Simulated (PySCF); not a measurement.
# [Pr(NH3)]3+: how settings move a single point

Which settings matter for [Pr(NH3)]3+? Each run alters one on purpose. It is a constructed species; whether it can be made isn't addressed.

Program: PySCF 2.14.0. Level of theory: PBE, Pr lcecp-1-SVP with ECP48, N def2-SVP, H def2-SVP; scalar-relativistic core potentials, no spin–orbit coupling. These are calculated values, not measurements.

3 further runs of the same task are left out: 2 for a known fault of the program, 1 that didn't finish.

## Step 1: The system as given

5 atoms, charge 3, spin multiplicity 1.

Bond lengths: Pr1–N2 2.438 Å, N2–H3 1.056 Å, N2–H4 1.056 Å, N2–H5 1.056 Å. Angles: Pr1–N2–H3 115.9°, Pr1–N2–H4 115.9°, Pr1–N2–H5 115.9°, H3–N2–H4 102.4°, H3–N2–H5 102.4°, H4–N2–H5 102.4°.

Coordinates:

```xyz
5
H3NPr
Pr    0.00000    0.00000   -0.19913
N     0.00000    0.00000    2.23849
H     0.94990    0.00004    2.69924
H    -0.47498    0.82262    2.69924
H    -0.47492   -0.82266    2.69924
```

Formal oxidation states: Pr +3. Each metal's 2 4f electrons lie in its core potential, so multiplicities, spins and levels count the valence alone. An earlier session relaxed this geometry at PBE, Pr lcecp-1-SVP with ECP48, N def2-SVP, H def2-SVP (singlet, point group C3v).

The sound run used a (50, 194) grid (finer on f atoms), a threshold of 1e-8 and at most 55 cycles, and ended at -88.050212 Eh.

## Step 2: Try 1

Input file run.py (the lines that set the calculation):

```python
mol = gto.M(atom='''
Pr     0.00000     0.00000    -0.18718
N      0.00000     0.00000     2.10418
H      0.89291     0.00003     2.53729
H     -0.44648     0.77326     2.53729
H     -0.44642    -0.77330     2.53729''',
    basis={'Pr': 'lcecp-1-SVP', 'N': 'def2-SVP', 'H': 'def2-SVP'},
    ecp={'Pr': 'lcecp-1-SVP'},
    charge=3, spin=0)
mf = dft.RKS(mol, xc='PBE')
mf.grids.atom_grid = (50, 194)  # f atoms: unpruned, at least (60, 302)
mf = mf.density_fit()  # fitting sets: Pr AutoAux, N def2-universal-JKFIT, H def2-universal-JKFIT
mf.conv_tol = 1e-08; mf.max_cycle = 55
mf.kernel(dm0)  # dm0: free metal ions and neutral atoms
```

Run with:

```sh
$ OMP_NUM_THREADS=2 python run.py
```

What it wrote:

```text
init E= -80.6051824247016
  HOMO = -1.5004095216513  LUMO = -0.974282826058582  gap/eV = 14.31664
cycle= 1 E= -85.6581310970117  delta_E= -5.05  |g|= 3.26  |ddm|= 3.06
cycle= 2 E= -74.8064089378357  delta_E= 10.9  |g|= 4.34  |ddm|= 5.38
  HOMO = -1.14791568565393  LUMO = -0.807137887626151  gap/eV = 9.27304
cycle= 3 E= -87.6120735200515  delta_E= -12.8  |g|= 1.09  |ddm|= 4.93
  HOMO = -1.03484699386248  LUMO = -0.768499973355551  gap/eV = 7.24767
cycle= 4 E= -88.0000457344425  delta_E= -0.388  |g|= 0.397  |ddm|= 1.99
  HOMO = -0.961587969555975  LUMO = -0.778690376426616  gap/eV = 4.97690
cycle= 5 E= -88.0312610600711  delta_E= -0.0312  |g|= 0.133  |ddm|= 0.491
  HOMO = -0.975603319427911  LUMO = -0.764187119919388  gap/eV = 5.75293
cycle= 6 E= -88.0362413556263  delta_E= -0.00498  |g|= 0.0275  |ddm|= 0.179
  HOMO = -0.97551276557688  LUMO = -0.767237148408526  gap/eV = 5.66747
cycle= 7 E= -88.0364530064898  delta_E= -0.000212  |g|= 0.00193  |ddm|= 0.0287
  HOMO = -0.975523567756237  LUMO = -0.767451591444667  gap/eV = 5.66193
cycle= 8 E= -88.0364537680512  delta_E= -7.62e-07  |g|= 0.000515  |ddm|= 0.00219
  HOMO = -0.975443889398399  LUMO = -0.76744592883105  gap/eV = 5.65991
cycle= 9 E= -88.0364538285681  delta_E= -6.05e-08  |g|= 3.88e-05  |ddm|= 0.000392
  HOMO = -0.975443616221746  LUMO = -0.767448974300017  gap/eV = 5.65982
cycle= 10 E= -88.0364538289596  delta_E= -3.91e-10  |g|= 3.89e-06  |ddm|= 4.07e-05
  HOMO = -0.97544204281084  LUMO = -0.767449364209439  gap/eV = 5.65977
Extra cycle  E= -88.0364538289497  delta_E= 9.83e-12  |g|= 7.68e-06  |ddm|= 1.08e-05
converged SCF energy = -88.0364538289497
```

Wall time 3 s (2 threads of Arm Neoverse N1, shared host).

Changed: the scale of all coordinates (0.94). It converges in 10 cycles, +0.374 eV from the sound run, with a largest force component of 2.62 eV/Å. The setting is unsound, so these numbers aren't the compound's.

## Step 3: Try 2

Input file run.py (the lines that set the calculation):

```python
mol = gto.M(atom='''
Pr     0.00000     0.00000    -0.19913
N      0.00000     0.00000     2.23849
H      0.94990     0.00004     2.69924
H     -0.47498     0.82262     2.69924
H     -0.47492    -0.82266     2.69924''',
    basis={'Pr': 'lcecp-1-SVP', 'N': 'def2-SVP', 'H': 'def2-SVP'},
    ecp={'Pr': 'lcecp-1-SVP'},
    charge=3, spin=0)
mf = dft.RKS(mol, xc='PBE')
mf.grids.atom_grid = (50, 194)  # f atoms: unpruned, at least (60, 302)
mf = mf.density_fit()  # fitting sets: Pr AutoAux, N def2-universal-JKFIT, H def2-universal-JKFIT
mf.conv_tol = 1e-08; mf.max_cycle = 60
mf.kernel(dm0)  # dm0: core Hamiltonian
```

Run with:

```sh
$ OMP_NUM_THREADS=2 python run.py
```

What it wrote:

```text
init E= -79.3686290790765
  HOMO = -0.690030399202179  LUMO = -0.687298441427592  gap/eV = 0.07434
cycle= 1 E= -68.7122327873937  delta_E= 10.7  |g|= 3.58  |ddm|= 8.79
  HOMO = -1.99329970832932  LUMO = -1.94472985247713  gap/eV = 1.32165
cycle= 2 E= -44.3880112172432  delta_E= 24.3  |g|= 6.74  |ddm|=   13
  HOMO = -1.38909978167534  LUMO = -1.15612603539046  gap/eV = 6.33954
cycle= 3 E= -63.3855871176757  delta_E=  -19  |g|= 5.48  |ddm|= 7.57
cycle= 4 E= -78.8149104004525  delta_E= -15.4  |g|= 4.71  |ddm|= 5.29
  HOMO = -1.17586946701774  LUMO = -1.16582459816689  gap/eV = 0.27333
cycle= 5 E= -84.6085295264475  delta_E= -5.79  |g|= 3.75  |ddm|= 4.11
  HOMO = -1.17814353400329  LUMO = -1.03992343755039  gap/eV = 3.76116
cycle= 6 E= -86.4277088179848  delta_E= -1.82  |g|= 2.52  |ddm|= 1.77
  HOMO = -1.20369082396011  LUMO = -0.855624586844979  gap/eV = 9.47136
cycle= 7 E= -87.4202869869428  delta_E= -0.993  |g|=  1.5  |ddm|= 0.942
  HOMO = -1.04295091958527  LUMO = -0.722629992853066  gap/eV = 8.71638
cycle= 8 E= -87.9545129896378  delta_E= -0.534  |g|= 0.598  |ddm|= 1.28
  HOMO = -0.908006808248011  LUMO = -0.772436109731057  gap/eV = 3.68907
cycle= 9 E= -88.0304755314015  delta_E= -0.076  |g|= 0.271  |ddm|= 0.899
  HOMO = -0.952648206582534  LUMO = -0.762083600394367  gap/eV = 5.18553
cycle= 10 E= -88.0475019745959  delta_E= -0.017  |g|= 0.105  |ddm|= 0.348
  HOMO = -0.94129909656051  LUMO = -0.76578449337631  gap/eV = 4.77600
cycle= 11 E= -88.0502006418228  delta_E= -0.0027  |g|= 0.00581  |ddm|= 0.0893
  HOMO = -0.941360836567817  LUMO = -0.76652374204453  gap/eV = 4.75756
cycle= 12 E= -88.0502113151611  delta_E= -1.07e-05  |g|= 0.00136  |ddm|= 0.00927
  HOMO = -0.941169705002824  LUMO = -0.766437848792831  gap/eV = 4.75470
cycle= 13 E= -88.0502117816995  delta_E= -4.67e-07  |g|= 0.00025  |ddm|= 0.0015
  HOMO = -0.941184493123693  LUMO = -0.766402746514567  gap/eV = 4.75605
cycle= 14 E= -88.0502118048567  delta_E= -2.32e-08  |g|= 1.45e-05  |ddm|= 0.000403
  HOMO = -0.941185140113262  LUMO = -0.766404805854824  gap/eV = 4.75602
cycle= 15 E= -88.0502118049201  delta_E= -6.33e-11  |g|= 4.05e-06  |ddm|= 2.19e-05
  HOMO = -0.941185694435205  LUMO = -0.766404635880174  gap/eV = 4.75603
Extra cycle  E= -88.0502118049218  delta_E= -1.68e-12  |g|= 3.75e-06  |ddm|= 7.39e-06
converged SCF energy = -88.0502118049218
```

It took 3.5 s on 2 threads of Arm Neoverse N1, shared host.

Changed: the starting guess (bare core Hamiltonian); the cycle limit is 60. It converges in 15 cycles, at the sound run's energy within 0.001 eV, with a largest force component of 0.01 eV/Å. The result survives the change.

## Step 4: Try 3

Edit run.py (the lines that set the calculation) of step 3 so:

```diff
@@ -12,3 +12,3 @@
 mf = mf.density_fit()  # fitting sets: Pr AutoAux, N def2-universal-JKFIT, H def2-universal-JKFIT
-mf.conv_tol = 1e-08; mf.max_cycle = 60
-mf.kernel(dm0)  # dm0: core Hamiltonian
+mf.conv_tol = 0.0001; mf.max_cycle = 55
+mf.kernel(dm0)  # dm0: free metal ions and neutral atoms
```

Run with:

```sh
$ OMP_NUM_THREADS=2 python run.py
```

What it wrote:

```text
init E= -80.6197499030776
  HOMO = -1.47494319714742  LUMO = -0.973858786924178  gap/eV = 13.63520
cycle= 1 E= -85.5514782561243  delta_E= -4.93  |g|= 3.25  |ddm|= 2.95
  HOMO = -0.791977673527471  LUMO = -0.786095018120136  gap/eV = 0.16008
cycle= 2 E= -69.811212841676  delta_E= 15.7  |g|= 3.06  |ddm|= 5.64
  HOMO = -1.23237432483768  LUMO = -0.899795800325963  gap/eV = 9.04992
cycle= 3 E= -65.8972509360889  delta_E= 3.91  |g|= 4.97  |ddm|=  8.8
  HOMO = -1.07846952030687  LUMO = -1.04826140637454  gap/eV = 0.82200
cycle= 4 E= -68.3043008000223  delta_E= -2.41  |g|= 5.43  |ddm|= 1.56
  HOMO = -1.07859529168068  LUMO = -1.05188927474376  gap/eV = 0.72671
cycle= 5 E= -68.5018480785126  delta_E= -0.198  |g|= 5.56  |ddm|= 0.126
  HOMO = -1.07480685094754  LUMO = -1.06328263071684  gap/eV = 0.31359
cycle= 6 E= -73.5462591889151  delta_E= -5.04  |g|= 6.49  |ddm|= 2.04
  HOMO = -1.1167714726752  LUMO = -1.03368587836272  gap/eV = 2.26087
cycle= 7 E= -86.3125354525525  delta_E= -12.8  |g|=  2.6  |ddm|= 5.37
  HOMO = -1.17975913239967  LUMO = -0.958041962936026  gap/eV = 6.03323
cycle= 8 E= -86.72405450406  delta_E= -0.412  |g|= 2.36  |ddm|= 1.08
  HOMO = -1.30510308050394  LUMO = -0.754402213760524  gap/eV = 14.98533
cycle= 9 E= -87.3778447549462  delta_E= -0.654  |g|= 1.66  |ddm|= 0.886
  HOMO = -0.986189851926753  LUMO = -0.748212949252093  gap/eV = 6.47568
cycle= 10 E= -88.0082079345109  delta_E= -0.63  |g|= 0.441  |ddm|=  1.3
  HOMO = -0.930325592206781  LUMO = -0.768102924909429  gap/eV = 4.41430
cycle= 11 E= -88.0487012587979  delta_E= -0.0405  |g|= 0.0748  |ddm|= 0.401
  HOMO = -0.940778776428917  LUMO = -0.767282041608869  gap/eV = 4.72109
cycle= 12 E= -88.0502033510196  delta_E= -0.0015  |g|= 0.00571  |ddm|= 0.0668
  HOMO = -0.941494765135932  LUMO = -0.766175181640693  gap/eV = 4.77069
cycle= 13 E= -88.0502100584296  delta_E= -6.71e-06  |g|= 0.00249  |ddm|= 0.0108
  HOMO = -0.94055195491207  LUMO = -0.76659851539097  gap/eV = 4.73351
Extra cycle  E= -88.0502045391061  delta_E= 5.52e-06  |g|= 0.00542  |ddm|= 0.00774
converged SCF energy = -88.0502045391061
```

Wall time 3.3 s (2 threads of Arm Neoverse N1, shared host).

Changed: the SCF threshold (0.0001). It converges in 13 cycles, at the sound run's energy within 0.001 eV, with a largest force component of 0.03 eV/Å. The result survives the change.

## Step 5: Try 4

Edit run.py (the lines that set the calculation) of step 4 so:

```diff
@@ -12,3 +12,3 @@
 mf = mf.density_fit()  # fitting sets: Pr AutoAux, N def2-universal-JKFIT, H def2-universal-JKFIT
-mf.conv_tol = 0.0001; mf.max_cycle = 55
-mf.kernel(dm0)  # dm0: free metal ions and neutral atoms
+mf.conv_tol = 1e-08; mf.max_cycle = 55
+mf.kernel(dm0)  # dm0: smeared density
```

Run with:

```sh
$ OMP_NUM_THREADS=2 python run.py
```

What it wrote:

```text
init E= -88.01991452586
  HOMO = -0.957282744958757  LUMO = -0.757877292789047  gap/eV = 5.42610
cycle= 1 E= -88.0478840223738  delta_E= -0.028  |g|= 0.0838  |ddm|= 0.116
  HOMO = -0.917996056218257  LUMO = -0.773919422393949  gap/eV = 3.92052
cycle= 2 E= -88.0395997001355  delta_E= 0.00828  |g|= 0.201  |ddm|= 0.307
  HOMO = -0.940044486206467  LUMO = -0.768302196555098  gap/eV = 4.67335
cycle= 3 E= -88.0501799402797  delta_E= -0.0106  |g|= 0.00796  |ddm|= 0.179
  HOMO = -0.941090364461395  LUMO = -0.766270150349762  gap/eV = 4.75710
cycle= 4 E= -88.050211408955  delta_E= -3.15e-05  |g|= 0.00111  |ddm|= 0.0177
  HOMO = -0.941167527780891  LUMO = -0.76639842353408  gap/eV = 4.75571
cycle= 5 E= -88.0502117993156  delta_E= -3.9e-07  |g|= 0.000149  |ddm|= 0.0016
  HOMO = -0.941184389968026  LUMO = -0.766406181888171  gap/eV = 4.75596
cycle= 6 E= -88.0502118048106  delta_E= -5.49e-09  |g|= 2e-05  |ddm|= 0.000135
  HOMO = -0.941189241093799  LUMO = -0.766403341639778  gap/eV = 4.75617
Extra cycle  E= -88.050211804602  delta_E= 2.09e-10  |g|= 3.59e-05  |ddm|= 5.56e-05
converged SCF energy = -88.050211804602
```

Wall time 2.5 s (2 threads of Arm Neoverse N1, shared host).

Changed: the starting guess (smeared density). It converges in 6 cycles, at the sound run's energy within 0.001 eV, with a largest force component of 0.01 eV/Å. The result survives the change.

## Step 6: Side by side

| run | changed | ending | energy change (eV) | cycles | time | usable |
| --- | --- | --- | --- | --- | --- | --- |
| 1 | the scale of all coordinates | converged | +0.374 | 10 | 3 s | no |
| 2 | the starting guess | converged | 0.000 | 15 | 3.5 s | yes |
| 3 | the SCF threshold | converged | 0.000 | 13 | 3.3 s | yes |
| 4 | the starting guess | converged | 0.000 | 6 | 2.5 s | yes |

3 of 4 altered runs give a usable result. 1 ended normally with numbers unfit to quote.
